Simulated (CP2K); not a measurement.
**GFN0-xTB run of B2SiH6O (SMILES B[SiH2]BO)**

Aim: the energy difference between two shapes of B2SiH6O at GFN0-xTB, from 2 runs. 

The calculation is run with CP2K 2026.2.

2 further runs of the same task are left out: 2 set aside as unsound or not needed.

## (1) Starting point

B2SiH6O has 10 atoms, charge 0, and is taken as a singlet. As SMILES, `B[SiH2]BO`. The coordinates come from a GFN2-xTB relaxation. This is one conformer, not always the lowest.

Bond lengths: B1–Si2 1.943 Å, Si2–B3 1.992 Å, B3–O4 1.329 Å, B1–H5 1.173 Å, B1–H6 1.171 Å, Si2–H7 1.489 Å, Si2–H8 1.477 Å, B3–H9 1.179 Å, O4–H10 0.959 Å. Some angles: B1–Si2–B3 107.0°, Si2–B3–O4 123.7°, B1–Si2–H7 114.2°, B1–Si2–H8 115.4°, B3–Si2–H7 107.8°, B3–Si2–H8 110.6°, Si2–B1–H5 121.8°, Si2–B1–H6 121.4°, Si2–B3–H9 123.0°, O4–B3–H9 113.2°.

## (2) Energy and forces at GFN0-xTB

The input, molecule.xyz:

```xyz
10

B     -1.540480     1.026650     0.321850
Si     0.347800     0.764080    -0.051850
B      0.756480    -1.149000     0.325390
O      0.959820    -2.060770    -0.620050
H     -2.367880     0.783540    -0.472620
H     -1.915060     1.320510     1.391360
H      0.735680     1.042860    -1.461910
H      1.270430     1.647660     0.689870
H      0.800530    -1.593920     1.415850
H      0.952670    -1.781600    -1.537890
```

The input, job.inp:

```
&GLOBAL
  PROJECT job
  RUN_TYPE ENERGY_FORCE
  PRINT_LEVEL MEDIUM
&END GLOBAL

&FORCE_EVAL
  METHOD QUICKSTEP
  &DFT
    &QS
      METHOD XTB
      EPS_DEFAULT 1.0E-10
      &XTB
        GFN_TYPE 0
        CHECK_ATOMIC_CHARGES F
      &END XTB
    &END QS
    &POISSON
      PERIODIC NONE
      POISSON_SOLVER ANALYTIC
    &END POISSON
    &SCF
      SCF_GUESS ATOMIC
      EPS_SCF 1.0E-06
      MAX_SCF 150
      ADDED_MOS 4
      &DIAGONALIZATION
        ALGORITHM STANDARD
      &END DIAGONALIZATION
      &MIXING
        METHOD DIRECT_P_MIXING
        ALPHA 0.4
      &END MIXING
    &END SCF
    &PRINT
      &MOMENTS
        PERIODIC F
        REFERENCE COM
        MAX_MOMENT 1
      &END MOMENTS
      &MO ON
        ENERGIES T
        OCCUPATION_NUMBERS T
        NDIGITS 6
        &EACH
          QS_SCF 0
        &END EACH
        ADD_LAST NUMERIC
      &END MO
      &HIRSHFELD OFF
      &END HIRSHFELD
    &END PRINT
  &END DFT
  &SUBSYS
    &CELL
      ABC 13.6 13.7 13
      PERIODIC NONE
    &END CELL
    &TOPOLOGY
      COORD_FILE_NAME molecule.xyz
      COORD_FILE_FORMAT XYZ
      &CENTER_COORDINATES
      &END CENTER_COORDINATES
    &END TOPOLOGY
  &END SUBSYS
  &PRINT
    &FORCES ON
    &END FORCES
  &END PRINT
&END FORCE_EVAL
```

Launch:

```bash
$ OMP_NUM_THREADS=1 cp2k.psmp -i job.inp > job.out 2>&1
```

Standard output:

```text
CP2K| version string:                                       CP2K version 2026.2
[...]
 GLOBAL| Method name                                                        CP2K
[...]
 GLOBAL| Run type                                                   ENERGY_FORCE
[...]
                             - Atoms:                                         10
[...]
                             - Spherical basis functions:                     33
[...]
 Number of electrons:                                                         22
[...]
 TB_DIPOLE| Moment [Debye]         -1.30554434      -1.60137730      -0.46956333
 TB_DIPOLE| Derivative [a.u.]       0.00000000       0.00000000       0.00000000
[...]
 ENERGY| Total FORCE_EVAL ( QS ) energy [hartree]            -10.990985895689311
 FORCES| Atomic forces [hartree/bohr]
 FORCES|   Atom     x               y               z               |f|
 FORCES|      1  8.66317909E-03 -1.44788511E-03 -2.06029905E-03   9.02174459E-03
 FORCES|      2  2.34939419E-03 -4.58195383E-04 -1.79477892E-03   2.99179335E-03
 FORCES|      3 -1.06068184E-04 -7.36525797E-05 -1.40131506E-02   1.40137455E-02
 FORCES|      4 -6.50443648E-04  6.54992899E-03 -3.29986618E-03   7.36299963E-03
 FORCES|      5 -1.34864358E-03 -9.23392376E-04 -5.15989967E-03   5.41258327E-03
 FORCES|      6  6.21574405E-04  1.89244812E-03  5.77824401E-03   6.11194064E-03
 FORCES|      7 -3.28007072E-03 -1.39783851E-03  8.00249566E-03   8.76086486E-03
 FORCES|      8 -5.60554438E-03 -4.16208387E-03 -2.55769217E-03   7.43551338E-03
 FORCES|      9 -4.02837733E-04  1.56858419E-03  1.11533280E-02   1.12702911E-02
 FORCES|     10 -2.40539439E-04 -1.54791347E-03  3.95161884E-03   4.25078660E-03
 FORCES| Sum    -4.60243822E-17 -1.03866568E-16  2.60208521E-17
 FORCES| Total atomic force                                       1.16548670E-16
[...]
```

Wall time 1.1 s (1 thread of Intel Xeon Platinum 8259CL at 2.50GHz (Skylake/Cascade Lake), shared host); peak memory 0.19 GiB.

## (3) The distorted shape at the same level

The input, molecule.xyz:

```xyz
10

B     -1.531426     1.038256     0.330416
Si     0.323907     0.759230    -0.055767
B      0.730881    -1.153723     0.329818
O      0.979463    -2.043697    -0.611120
H     -2.369893     0.762464    -0.455136
H     -1.918547     1.324290     1.376945
H      0.745120     1.028648    -1.449467
H      1.283443     1.654934     0.657421
H      0.815212    -1.598823     1.404578
H      0.952152    -1.774408    -1.550196
```

The input, calc.inp:

```
&GLOBAL
   PROJECT calc
   RUN_TYPE ENERGY_FORCE
   PRINT_LEVEL MEDIUM
&END GLOBAL

&FORCE_EVAL
   METHOD QS
   &DFT
      CHARGE 0
      MULTIPLICITY 1
      &QS
         METHOD XTB
         EPS_DEFAULT 1.0E-10
         &XTB
            GFN_TYPE 0
            CHECK_ATOMIC_CHARGES F
         &END XTB
      &END QS
      &POISSON
         PERIODIC NONE
         POISSON_SOLVER ANALYTIC
      &END POISSON
      &SCF
         SCF_GUESS ATOMIC
         EPS_SCF 1.0E-06
         MAX_SCF 150
         ADDED_MOS 4
         &DIAGONALIZATION
            ALGORITHM STANDARD
         &END DIAGONALIZATION
         &MIXING
            METHOD DIRECT_P_MIXING
            ALPHA 0.4
         &END MIXING
      &END SCF
      &PRINT
         &MOMENTS
            PERIODIC F
            REFERENCE COM
            MAX_MOMENT 1
         &END MOMENTS
         &MO ON
            ENERGIES T
            OCCUPATION_NUMBERS T
            NDIGITS 6
            &EACH
               QS_SCF 0
            &END EACH
            ADD_LAST NUMERIC
         &END MO
         &HIRSHFELD OFF
         &END HIRSHFELD
      &END PRINT
   &END DFT
   &SUBSYS
      &CELL
         ABC [angstrom] 13.7 13.7 13
         PERIODIC NONE
      &END CELL
      &TOPOLOGY
         COORD_FILE_NAME molecule.xyz
         COORD_FILE_FORMAT XYZ
         &CENTER_COORDINATES
         &END CENTER_COORDINATES
      &END TOPOLOGY
   &END SUBSYS
   &PRINT
      &FORCES ON
      &END FORCES
   &END PRINT
&END FORCE_EVAL
```

Launch:

```bash
$ OMP_NUM_THREADS=1 cp2k.psmp calc.inp > calc.out
```

Standard output:

```text
CP2K| version string:                                       CP2K version 2026.2
[...]
 GLOBAL| Method name                                                        CP2K
[...]
 GLOBAL| Run type                                                   ENERGY_FORCE
[...]
                             - Atoms:                                         10
[...]
                             - Spherical basis functions:                     33
[...]
 Number of electrons:                                                         22
[...]
 TB_DIPOLE| Moment [Debye]         -1.39393325      -1.71911928      -0.40983083
 TB_DIPOLE| Derivative [a.u.]       0.00000000       0.00000000       0.00000000
[...]
 ENERGY| Total FORCE_EVAL ( QS ) energy [hartree]            -10.989440824429355
 FORCES| Atomic forces [hartree/bohr]
 FORCES|   Atom     x               y               z               |f|
 FORCES|      1  9.04316046E-04 -3.91482712E-03 -1.00931603E-02   1.08634959E-02
 FORCES|      2  1.21480106E-02  1.81003377E-03 -2.52497209E-04   1.22847116E-02
 FORCES|      3  1.42369283E-03  4.47336561E-03 -1.52656353E-02   1.59711466E-02
 FORCES|      4 -1.33552935E-03  5.41122729E-03 -1.97613668E-02   2.05323315E-02
 FORCES|      5  9.27274453E-04 -3.64400617E-04 -4.34369715E-03   4.45649309E-03
 FORCES|      6 -1.05477305E-03  4.55824719E-03  1.40353446E-02   1.47946295E-02
 FORCES|      7 -4.20738642E-03 -1.72202207E-03  5.27924200E-03   6.96691155E-03
 FORCES|      8 -8.06032664E-03 -6.40615067E-03 -2.38289893E-03   1.05681521E-02
 FORCES|      9 -9.70988659E-04  4.32265593E-04  1.60788515E-02   1.61139424E-02
 FORCES|     10  2.25710211E-04 -4.27773897E-03  1.67058176E-02   1.72462847E-02
 FORCES| Sum    -3.72152396E-17 -6.67868538E-17 -1.73472348E-17
 FORCES| Total atomic force                                       7.83988804E-17
[...]
```

It took 1.4 s on 1 thread of Intel Xeon Platinum 8259CL at 2.50GHz (Skylake/Cascade Lake), shared host; peak memory 0.19 GiB.

## (4) Results

Level: GFN0-xTB.

| quantity | value |
| --- | --- |
| first shape: total energy | -10.99099 Eh |
| first shape: dipole moment (from atomic charges alone) | 2.12 D |
| first shape: HOMO energy | -9.91 eV |
| first shape: LUMO energy | -7.89 eV |
| first shape: HOMO–LUMO gap | 2.02 eV |
| first shape: dispersion energy | -6.07 kJ/mol |
| first shape: largest force on an atom | 0.721 eV/Å |
| distorted shape: total energy | -10.98944 Eh |
| distorted shape: dipole moment (from atomic charges alone) | 2.25 D |
| distorted shape: HOMO energy | -9.92 eV |
| distorted shape: LUMO energy | -7.90 eV |
| distorted shape: HOMO–LUMO gap | 2.02 eV |
| distorted shape: dispersion energy | -6.07 kJ/mol |
| distorted shape: largest force on an atom | 1.056 eV/Å |
| energy change with the atoms displaced | 0.042 eV |

What this shows: With the atoms displaced the energy rises by 0.04 eV (4.1 kJ/mol). The first shape isn't relaxed at this level, so the change isn't measured from a minimum. The largest force (first shape) is 0.72 eV/Å: the shape isn't a stationary point for this species at this level. The dipole (first shape) comes from point charges on the atoms alone, without atomic dipoles, so it is partial. The dipole (distorted shape) comes from point charges on the atoms alone, without atomic dipoles, so it is partial.
